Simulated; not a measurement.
# YBiO3: from a guess to a relaxed structure, part 4 of 4

The task: take a trial cell of YBiO3 to zero force and stress.

DFT PBE, scalar-relativistic, plane waves, PAW.

## 5. Changing settings: xc lda, lower_state_search standard, mixing.algorithm msr1, mixing.beta 0.7, mixing.ndim 2, ecutwfc left out

input.yaml reads:

```yaml
crystal:
  lattice:
    - [4.4076489385, 0.0, 0.0]
    - [0.0, 4.4076489385, 0.0]
    - [0.0, 0.0, 4.4076489385]
  atoms:
    - { symbol: "Y", position: [0.5, 0.5, 0.5] }
    - { symbol: Bi, position: [0.0, 0.0, 0.0] }
    - { symbol: O, position: [0.5, 0.0, 0.0] }
    - { symbol: O, position: [0.0, 0.5, 0.0] }
    - { symbol: O, position: [0.0, 0.0, 0.5] }
kpoints:
  mp_grid: { grid: [8, 8, 8] }
hamiltonian:
  xc: lda
scf:
  occupations: { method: gaussian, width: 0.1 }
  lower_state_search: standard
  mixing: { algorithm: msr1, beta: 0.7, ndim: 2 }
output:
  forces: true
  eigenvalues: true
  stress: true
relax:
  adjacent_minimum: "off"
  f_tol: 0.01
  max_steps: 80
  cell: { stress_tol: 0.05 }
```

Started as:

```sh
dft run input.yaml --threads 1 --pin off --max-ram 2560MiB --backend cpu --events-out ev --progress --plain --runs-dir out
```

Log:

```text
Warning: RAYON_NUM_THREADS=1 ignored (pool sized by the plan → 1); use --threads N
Engine: dft, aarch64-unknown-linux-gnu
Pseudopotentials: kind: paw
Pseudopotential: Y, paw, valence charge 11, recommended cutoff 420 eV (normal), Y.paw
Pseudopotential: Bi, paw, valence charge 15, recommended cutoff 420 eV (normal), Bi.paw
Pseudopotential: O, paw, valence charge 6, recommended cutoff 420 eV (normal), O.paw
Functional definition: SPW92
  exchange = slater_x
  correlation = pw_c
Crystal: 5 atoms, lattice volume = 85.629 Å³
Basis set: ecut = 420 eV, 1743 PW (Γ)
Bands: 27, of which v1, the nominal top of the filled ones, is band 22 counted from 1 (21 counted from 0)
Symmetry: 48 space group operations
Space group: Pm-3m (ITA 221), of the structure as read, at distance tolerance 4.4e-5 Å
k-points: 35 of 512
Non-local potential: Y, projectors of the file, l = 0: 3, l = 1: 2, l = 2: 2, l = 3: 1
Non-local potential: Bi, projectors of the file, l = 0: 2, l = 1: 2, l = 2: 2, l = 3: 2
Non-local potential: O, projectors of the file, l = 0: 2, l = 1: 2, l = 2: 1
PAW form: soft (Blöchl's): semilocal exchange-correlation on the pseudo side does not see the compensation charge
PAW frozen core: Y, regenerated for the run's functional, and the local potential with it (the file was generated under x = pbe(κ = 0.804, μ = 0.2195149727645171), c = pbe(β = 0.06672455060314922))
PAW frozen core: Bi, regenerated for the run's functional, and the local potential with it (the file was generated under x = pbe(κ = 0.804, μ = 0.2195149727645171), c = pbe(β = 0.06672455060314922))
PAW frozen core: O, regenerated for the run's functional, and the local potential with it (the file was generated under x = pbe(κ = 0.804, μ = 0.2195149727645171), c = pbe(β = 0.06672455060314922))
PAW one-centre angular grid: Y, 590 points (default); XC on 64 Gauss nodes
PAW one-centre angular grid: Bi, 590 points (default); XC on 64 Gauss nodes
PAW one-centre angular grid: O, 110 points (default); XC on 64 Gauss nodes
Initial density: superposition of atomic densities (neutral atoms: chi_scale 0, normalization atom), corrected by the library's trained network
Initial wavefunctions: pseudopotential atomic-orbital guess
Functional: x = slater, c = lda
SCF iter   1: F=—  HF=-17495.983668 eV  |F-HF|=—  |Δ(HF+E_count)|=         —  Δρ=1.84e-2  dr2=2.86e-1  ethr=1.77e-3  ⟨swp⟩=5.8  Hψ=3597  notcnv=0
preconditioner: auto → Kerker (q_TF=auto, 2.442 Å⁻¹)  [metal: Δε(μ)=0.050 eV  Ē_g=14.912 eV  σ=0.100 eV  W_gap=0.27  n_scr=18 (ndim 2)  ℏωp=26.0 eV  f_vac=0.000  D(μ)=1.54/eV (n_scr^D=6)]
SCF iter   2: F=—  HF=-17495.957150 eV  |F-HF|=—  |Δ(HF+E_count)|=   2.65e-2  Δρ=1.64e-2  dr2=2.30e-1  ethr=6.50e-4  ⟨swp⟩=2.0  Hψ=1812  notcnv=0  defer=16
SCF iter   3: F=—  HF=-17495.923199 eV  |F-HF|=—  |Δ(HF+E_count)|=   3.40e-2  Δρ=2.76e-3  dr2=7.12e-3  ethr=5.22e-4  ⟨swp⟩=2.0  Hψ=1384  notcnv=0  defer=16
SCF iter   4: F=—  HF=-17495.921205 eV  |F-HF|=—  |Δ(HF+E_count)|=   1.99e-3  Δρ=1.11e-3  dr2=1.23e-3  ethr=1.62e-5  ⟨swp⟩=2.0  Hψ=1239  notcnv=0  defer=16
SCF iter   5: F=—  HF=-17495.921027 eV  |F-HF|=—  |Δ(HF+E_count)|=   1.78e-4  Δρ=1.11e-3  dr2=1.11e-3  ethr=2.79e-6  ⟨swp⟩=2.2  Hψ=1244  notcnv=0  defer=16
SCF iter   6: F=—  HF=-17495.920877 eV  |F-HF|=—  |Δ(HF+E_count)|=   1.50e-4  Δρ=6.70e-4  dr2=3.58e-4  ethr=2.52e-6  ⟨swp⟩=2.0  Hψ=1363  notcnv=0  defer=16
SCF iter   7: F=—  HF=-17495.920823 eV  |F-HF|=—  |Δ(HF+E_count)|=   5.37e-5  Δρ=2.22e-4  dr2=4.24e-5  ethr=8.14e-7  ⟨swp⟩=1.9  Hψ=1083  notcnv=0  defer=16
SCF iter   8: F=—  HF=-17495.920814 eV  |F-HF|=—  |Δ(HF+E_count)|=   8.95e-6  Δρ=1.21e-4  dr2=1.25e-5  ethr=9.64e-8  ⟨swp⟩=1.1  Hψ=963  notcnv=0  defer=11
SCF iter   9: F=—  HF=-17495.920813 eV  |F-HF|=—  |Δ(HF+E_count)|=   8.90e-7  Δρ=7.64e-5  dr2=4.71e-6  ethr=2.83e-8  ⟨swp⟩=2.0  Hψ=1348  notcnv=0  defer=11
SCF iter  10: F=-17495.920812 eV  HF=-17495.920812 eV  |F-HF|=9.06e-9  |Δ(HF+E_count)|=   8.34e-7  Δρ=7.88e-6  dr2=6.13e-8  ethr=2.27e-10  ⟨swp⟩=5.9  Hψ=4096  notcnv=0
SCF 1 converged in 10 iterations: F = -17495.920812 eV  dr2 = 6.13e-8
relax step   1: F+E_penalty+E_count = -17495.92081223 eV  Δ(F+E_penalty+E_count) = +0.000e0 eV  max|allowed force component| = 1.806e-29 eV/Å  Δτ_max = 0.0000 Å  P = -7.441 GPa  Ω = 85.629 Å³  (10 SCF iters, dr2 threshold 1.00e-7 eV, accepted)
Crystal: 5 atoms, lattice volume = 77.060 Å³
Basis set: ecut = 420 eV, 1503 PW (Γ)
Initial density: handed on by an earlier stage of this run
Initial wavefunctions: those handed on with the density
iter 1 solved again at ethr=1.52e-4 eV; its pass at ethr=3.10e-3 eV (dr2=6.67e-2 eV) is discarded
SCF iter   1: F=—  HF=-17496.051043 eV  |F-HF|=—  |Δ(HF+E_count)|=         —  Δρ=6.91e-3  dr2=6.67e-2  ethr=1.52e-4  ⟨swp⟩=1.0  Hψ=5054  notcnv=0
preconditioner: auto → Kerker (q_TF=auto, 2.485 Å⁻¹)  [metal: Δε(μ)=0.040 eV  Ē_g=15.339 eV  σ=0.100 eV  W_gap=0.22  n_scr=18 (ndim 2)  ℏωp=27.4 eV  f_vac=0.000  D(μ)=3.58/eV (n_scr^D=26)]
SCF iter   2: F=—  HF=-17496.033819 eV  |F-HF|=—  |Δ(HF+E_count)|=   1.72e-2  Δρ=2.75e-3  dr2=8.36e-3  ethr=1.52e-4  ⟨swp⟩=2.2  Hψ=1555  notcnv=0
SCF iter   3: F=—  HF=-17496.031252 eV  |F-HF|=—  |Δ(HF+E_count)|=   2.57e-3  Δρ=9.46e-4  dr2=9.72e-4  ethr=1.90e-5  ⟨swp⟩=2.8  Hψ=1718  notcnv=0
SCF iter   4: F=—  HF=-17496.031334 eV  |F-HF|=—  |Δ(HF+E_count)|=   8.25e-5  Δρ=1.29e-3  dr2=1.29e-3  ethr=2.21e-6  ⟨swp⟩=2.0  Hψ=1374  notcnv=0
SCF iter   5: F=—  HF=-17496.031122 eV  |F-HF|=—  |Δ(HF+E_count)|=   2.13e-4  Δρ=3.32e-4  dr2=1.04e-4  ethr=2.21e-6  ⟨swp⟩=2.0  Hψ=1347  notcnv=0
SCF iter   6: F=—  HF=-17496.031123 eV  |F-HF|=—  |Δ(HF+E_count)|=   1.51e-6  Δρ=1.40e-4  dr2=1.92e-5  ethr=2.35e-7  ⟨swp⟩=1.2  Hψ=962  notcnv=0
SCF iter   7: F=—  HF=-17496.031122 eV  |F-HF|=—  |Δ(HF+E_count)|=   1.50e-6  Δρ=9.26e-5  dr2=7.06e-6  ethr=4.37e-8  ⟨swp⟩=1.3  Hψ=984  notcnv=0
SCF iter   8: F=—  HF=-17496.031121 eV  |F-HF|=—  |Δ(HF+E_count)|=   3.29e-7  Δρ=7.98e-5  dr2=4.92e-6  ethr=1.60e-8  ⟨swp⟩=2.0  Hψ=1393  notcnv=0
SCF iter   9: F=-17496.031120 eV  HF=-17496.031121 eV  |F-HF|=4.16e-8  |Δ(HF+E_count)|=   8.24e-7  Δρ=1.15e-5  dr2=1.53e-7  ethr=1.14e-9  ⟨swp⟩=3.9  Hψ=3696  notcnv=0
SCF 2 converged in 9 iterations: F = -17496.031120 eV  dr2 = 1.53e-7
relax step   2: F+E_penalty+E_count = -17496.03112048 eV  Δ(F+E_penalty+E_count) = -1.103e-1 eV  max|allowed force component| = 3.497e-30 eV/Å  Δτ_max = 0.0000 Å  P = +5.655 GPa  Ω = 77.060 Å³  energy of the carried Pulay correction = +3.551e-2 eV  (9 SCF iters, dr2 threshold 5.00e-7 eV, accepted)
Crystal: 5 atoms, lattice volume = 80.540 Å³
Basis set: ecut = 420 eV, 1575 PW (Γ)
iter 1 solved again at ethr=2.74e-5 eV; its pass at ethr=3.10e-3 eV (dr2=1.21e-2 eV) is discarded
SCF iter   1: F=—  HF=-17496.076977 eV  |F-HF|=—  |Δ(HF+E_count)|=         —  Δρ=3.11e-3  dr2=1.21e-2  ethr=2.74e-5  ⟨swp⟩=2.0  Hψ=5137  notcnv=0
preconditioner: auto → Kerker (q_TF=auto, 2.467 Å⁻¹)  [metal: Δε(μ)=0.057 eV  Ē_g=15.264 eV  σ=0.100 eV  W_gap=0.31  n_scr=18 (ndim 2)  ℏωp=26.8 eV  f_vac=0.000  D(μ)=1.39/eV (n_scr^D=6)]
SCF iter   2: F=—  HF=-17496.073479 eV  |F-HF|=—  |Δ(HF+E_count)|=   3.50e-3  Δρ=1.38e-3  dr2=4.13e-3  ethr=2.74e-5  ⟨swp⟩=2.6  Hψ=1589  notcnv=0
SCF iter   3: F=—  HF=-17496.072658 eV  |F-HF|=—  |Δ(HF+E_count)|=   8.20e-4  Δρ=1.65e-3  dr2=1.69e-3  ethr=9.39e-6  ⟨swp⟩=2.2  Hψ=1361  notcnv=0
SCF iter   4: F=—  HF=-17496.072383 eV  |F-HF|=—  |Δ(HF+E_count)|=   2.76e-4  Δρ=7.47e-4  dr2=6.40e-4  ethr=3.84e-6  ⟨swp⟩=2.0  Hψ=1391  notcnv=0
SCF iter   5: F=—  HF=-17496.072281 eV  |F-HF|=—  |Δ(HF+E_count)|=   1.02e-4  Δρ=3.10e-4  dr2=1.41e-4  ethr=1.46e-6  ⟨swp⟩=1.1  Hψ=952  notcnv=0
SCF iter   6: F=—  HF=-17496.072246 eV  |F-HF|=—  |Δ(HF+E_count)|=   3.53e-5  Δρ=1.87e-4  dr2=3.58e-5  ethr=3.20e-7  ⟨swp⟩=1.3  Hψ=962  notcnv=0
SCF iter   7: F=—  HF=-17496.072240 eV  |F-HF|=—  |Δ(HF+E_count)|=   5.50e-6  Δρ=8.48e-5  dr2=5.24e-6  ethr=8.14e-8  ⟨swp⟩=2.0  Hψ=1285  notcnv=0
SCF iter   8: F=-17496.072239 eV  HF=-17496.072239 eV  |F-HF|=5.02e-8  |Δ(HF+E_count)|=   1.07e-6  Δρ=1.04e-5  dr2=9.72e-8  ethr=1.14e-9  ⟨swp⟩=3.8  Hψ=3724  notcnv=0
SCF 3 converged in 8 iterations: F = -17496.072239 eV  dr2 = 9.72e-8
relax step   3: F+E_penalty+E_count = -17496.07223888 eV  Δ(F+E_penalty+E_count) = -4.112e-2 eV  max|allowed force component| = 4.102e-30 eV/Å  Δτ_max = 0.0000 Å  P = -0.360 GPa  Ω = 80.540 Å³  energy of the carried Pulay correction = +2.064e-2 eV  (8 SCF iters, dr2 threshold 5.00e-7 eV, accepted)
[... 10 lines left out ...]
relax step   4: F+E_penalty+E_count = -17496.07339955 eV  Δ(F+E_penalty+E_count) = -1.161e-3 eV  max|allowed force component| = 1.676e-30 eV/Å  Δτ_max = 0.0000 Å  P = -0.010 GPa  Ω = 80.323 Å³  energy of the carried Pulay correction = +2.155e-2 eV  (5 SCF iters, dr2 threshold 3.25e-7 eV, accepted)
[... 14 lines left out ...]
relax step   5: F+E_penalty+E_count = -17496.05744747 eV  Δ(F+E_penalty+E_count) = +1.595e-2 eV  max|allowed force component| = 5.377e-30 eV/Å  Δτ_max = 0.0000 Å  P = -0.338 GPa  Ω = 80.323 Å³  stress off target by 3.38e-1 GPa  SCF on the basis re-selected at this cell (its energy is not comparable with the rows above)  (10 SCF iters)
[... 10 lines left out ...]
relax step   6: F+E_penalty+E_count = -17496.05852317 eV  Δ(F+E_penalty+E_count) = -1.076e-3 eV  max|allowed force component| = 2.695e-30 eV/Å  Δτ_max = 0.0000 Å  P = +0.001 GPa  Ω = 80.114 Å³  energy of the carried Pulay correction = +8.558e-4 eV  (5 SCF iters, dr2 threshold 2.86e-7 eV, accepted)
iter 1 solved again at ethr=4.71e-8 eV; its pass at ethr=3.10e-3 eV (dr2=2.07e-5 eV) is discarded
SCF iter   1: F=—  HF=-17496.057919 eV  |F-HF|=—  |Δ(HF+E_count)|=         —  Δρ=2.05e-5  dr2=2.31e-7  ethr=4.71e-8  ⟨swp⟩=4.0  Hψ=6919  notcnv=0
preconditioner: auto → Kerker (q_TF=auto, 2.469 Å⁻¹)  [metal: Δε(μ)=0.047 eV  Ē_g=15.228 eV  σ=0.100 eV  W_gap=0.26  n_scr=18 (ndim 2)  ℏωp=26.9 eV  f_vac=0.000  D(μ)=1.66/eV (n_scr^D=6)]
SCF iter   2: F=—  HF=-17496.057918 eV  |F-HF|=—  |Δ(HF+E_count)|=   6.84e-7  Δρ=1.05e-5  dr2=7.54e-8  ethr=5.25e-10  ⟨swp⟩=2.1  Hψ=1477  notcnv=0
SCF iter   3: F=—  HF=-17496.057918 eV  |F-HF|=—  |Δ(HF+E_count)|=   4.25e-9  Δρ=7.88e-6  dr2=5.20e-8  ethr=1.71e-10  ⟨swp⟩=2.0  Hψ=1388  notcnv=0
SCF iter   4: F=—  HF=-17496.057918 eV  |F-HF|=—  |Δ(HF+E_count)|=   7.14e-9  Δρ=4.01e-6  dr2=1.12e-8  ethr=1.18e-10  ⟨swp⟩=2.0  Hψ=1374  notcnv=0
SCF iter   5: F=—  HF=-17496.057918 eV  |F-HF|=—  |Δ(HF+E_count)|=   1.93e-9  Δρ=1.30e-6  dr2=1.64e-9  ethr=2.56e-11  ⟨swp⟩=2.1  Hψ=1252  notcnv=0
SCF iter   6: F=—  HF=-17496.057918 eV  |F-HF|=—  |Δ(HF+E_count)|=  1.46e-10  Δρ=1.43e-6  dr2=1.35e-9  ethr=3.72e-12  ⟨swp⟩=1.9  Hψ=1070  notcnv=0
SCF iter   7: F=—  HF=-17496.057918 eV  |F-HF|=—  |Δ(HF+E_count)|=  1.02e-10  Δρ=1.04e-6  dr2=8.64e-10  ethr=3.07e-12  ⟨swp⟩=2.0  Hψ=1403  notcnv=0
SCF iter   8: F=—  HF=-17496.057918 eV  |F-HF|=—  |Δ(HF+E_count)|=  1.60e-10  Δρ=2.43e-7  dr2=6.62e-11  ethr=1.96e-12  ⟨swp⟩=2.0  Hψ=1236  notcnv=0
SCF iter   9: F=-17496.057918 eV  HF=-17496.057918 eV  |F-HF|=1.82e-11  |Δ(HF+E_count)|=  3.64e-12  Δρ=1.36e-7  dr2=2.07e-11  ethr=1.00e-12  ⟨swp⟩=4.0  Hψ=3054  notcnv=0
SCF 7 converged in 9 iterations: F = -17496.057918 eV  dr2 = 2.07e-11
relax step   7: F+E_penalty+E_count = -17496.05791816 eV  Δ(F+E_penalty+E_count) = +6.050e-4 eV  max|allowed force component| = 7.915e-30 eV/Å  Δτ_max = 0.0000 Å  P = -0.008 GPa  Ω = 80.114 Å³  stress off target by 7.83e-3 GPa  SCF on the basis re-selected at this cell (its energy is not comparable with the rows above)  (9 SCF iters)
basis re-selected at this cell: Δ(F+E_penalty+E_count) = +6.050e-4 eV, ΔP = -0.008 GPa vs the last step (what re-selecting the basis moved, of the pressure what is left beyond the Pulay correction that the steps carried, after the strain that the cell walked since its last selection, with what the two solves' SCF thresholds leave and, on support functions, any second-order correction that the steps lacked; it is no measure of the basis error at this ecutwfc). This SCF's stress stands 7.83e-3 GPa from its target on what of the cell is left free (relax.cell.stress_tol is 5.00e-2 GPa) and its largest allowed force component is 7.91e-30 eV/Å (relax.f_tol is 1.00e-2 eV/Å): within both
SCF converged after 9 iterations
Free energy (F): -17496.057918 eV
Harris-Foulkes:  -17496.057918 eV  (|F-HF|=1.82e-11)
Internal energy: -17496.049611 eV  (E = F + TS)
E sigma→0 (E₀):  -17496.053764 eV
Entropy (-TS):   -0.008307 eV (-1.661 meV/atom)
Fermi energy:    11.448537 eV
--- Per-component energies (eV) ---
  E_band       = -187.883082
  E_kinetic    = 1126.194882
  E_local      = -3117.822628  (includes V_loc(G=0)·N_el)
  E_nonlocal   = 774.072506
  E_hartree    = 1054.355605
  E_xc         = -539.962369
  E_vxc        = -623.091025  (∫ρ·V_xc dr)
  E_paw        = -13518.236151  (= ΣΔE_a)
  E_vpaw       = -455.954443  (= ΣTr[D̂ρ^β])
  E_aug_tail   = 0.006428  (compensation charges beyond the density's cutoff)
  E_ewald      = -3275.273350
  E_core_change = 0.615465  (= ΣΔE_core)
  E_smearing   = -0.008307  (= −TS)
  E_closure    = -0.000000  (closes the sum)
  Σ components = -17496.057918   (vs F -17496.057918, Δ=0.00e0)
--- Forces (eV/Å), atoms counted from 1 ---
  atom   1  Y     -0.00000000    -0.00000000    -0.00000000
  atom   2  Bi    -0.00000000     0.00000000    -0.00000000
  atom   3  O      0.00000000    -0.00000000     0.00000000
  atom   4  O     -0.00000000     0.00000000     0.00000000
  atom   5  O      0.00000000    -0.00000000     0.00000000
  max |Σ_I F_I| component: 5.13e-30 eV/Å
--- Stress (GPa, compression-positive) ---
       -0.007826       0.000000      -0.000000
        0.000000      -0.007826       0.000000
       -0.000000       0.000000      -0.007826
  P = ⅓ Tr σ = -0.0078 GPa (-0.078 kbar)
--- Band table (eV; the first three rows and the last of 35) ---
  k-point 0: bands = ["-34.1814", "-14.0363", "-14.0363", "-14.0363", "-12.1436", "-12.1436", "-11.4652", "-11.4652", "-11.4652", "-9.0651", "-5.9858", "-5.9858", "3.7159", "3.7159", "3.7159", "4.4895", "7.4303", "7.4303", "7.4303", "7.4795", "7.4795", "7.4795", "10.8574", "10.8574", "10.9747", "12.0469", "12.0469"]
  k-point 1: bands = ["-34.1811", "-14.0459", "-14.0358", "-14.0358", "-12.1432", "-12.1057", "-11.4670", "-11.4670", "-11.4652", "-8.9988", "-6.1554", "-5.9832", "2.9973", "3.7426", "3.7426", "5.2615", "7.2917", "7.3757", "7.3757", "7.4500", "7.4500", "7.6307", "10.9981", "11.0723", "11.2949", "12.0594", "12.1980"]
  k-point 2: bands = ["-34.1806", "-14.0688", "-14.0348", "-14.0348", "-12.1424", "-12.0120", "-11.4711", "-11.4711", "-11.4649", "-8.7976", "-6.6063", "-5.9768", "2.3034", "3.8077", "3.8077", "5.7046", "7.0059", "7.2634", "7.2634", "7.3712", "7.3712", "8.5288", "11.3567", "11.5510", "12.0900", "12.1269", "12.5624"]
  k-point 34: bands = ["-34.1767", "-14.0711", "-14.0711", "-14.0711", "-11.6843", "-11.6843", "-11.4893", "-11.4893", "-11.4893", "-7.5351", "-7.5351", "-7.5351", "-2.1546", "5.8642", "5.8642", "5.8642", "7.9696", "7.9696", "8.3216", "8.3216", "8.3216", "11.2053", "11.2053", "11.2053", "12.8786", "12.8786", "13.4886"]
--- Relaxed structure (5 steps of the walk, 5 accepted, 2 SCFs on fresh bases) ---
  F+E_penalty+E_count = -17496.05791816 eV   max|allowed force component| = 7.915e-30 eV/Å   (the final SCF, on the basis selected at the relaxed cell)
  cell:  # Å, volume = 80.1139 Å³
    - [4.31091283496698, -1.2839532962581574e-34, -3.851859888774472e-34]
    - [1.283953296258157e-34, 4.31091283496698, 0.0]
    - [1.1555579666323415e-33, 0.0, 4.31091283496698]
  atoms:
    - { symbol: Y, position: [0.5, 0.5, 0.5] }
    - { symbol: Bi, position: [8.374908660354962e-36, -3.1378536512872853e-47, 3.6412646350175724e-37] }
    - { symbol: O, position: [0.5, -2.2757903969901747e-37, -3.186106555541489e-37] }
    - { symbol: O, position: [1.1105857136665538e-35, 0.5, -3.1861065555374025e-37] }
    - { symbol: O, position: [1.0195540977927513e-35, -2.2757903967211225e-37, 0.5] }
```

Wall time 30 s (1 thread of Arm Neoverse V2, shared host); peak memory 0.37 GiB.

| run | ending | energy change | pressure (GPa) | gap (eV) | force (eV/Å) | cycles | time |
| --- | --- | --- | --- | --- | --- | --- | --- |
| step 4 | converged | - | 0.0 | 0.00 | 0.00 | - | 17 s |
| variant | converged | not comparable | 0.0 | 0.00 | 0.00 | - | 30 s |

After a change of functional the difference of the totals has no physical meaning; the final volume goes from 85.12 to 80.11 Å³. The search for lower states changed too.

## 6. What came out

Changes of volume or cell count from the first structure of part 1.

| quantity | value |
| --- | --- |
| symmetry at the end (tolerance 0.05 Å) | space group Pm-3m (No. 221) |
| conventional cell | a = 4.399 Å, b = 4.399 Å, c = 4.399 Å, α = 90.00°, β = 90.00°, γ = 90.00° |
| volume | 17.02 Å³/atom |
| energy over the elements (uncorrected; H, N, O, F and Cl as molecules) | -1.26 eV/atom |
| gap on the mesh | none (metal) |

In words: The symmetry goes from space group Fm-3m (No. 225) to space group Pm-3m (No. 221), and the volume per atom grows by 15.1 % from the first guess. A negative formation energy is needed for stability but isn't enough; other structures and compounds were not set against it here. No finished test with a distortion of lower symmetry is shown, so the end may be a saddle point. Spin-orbit coupling is left out for Bi.
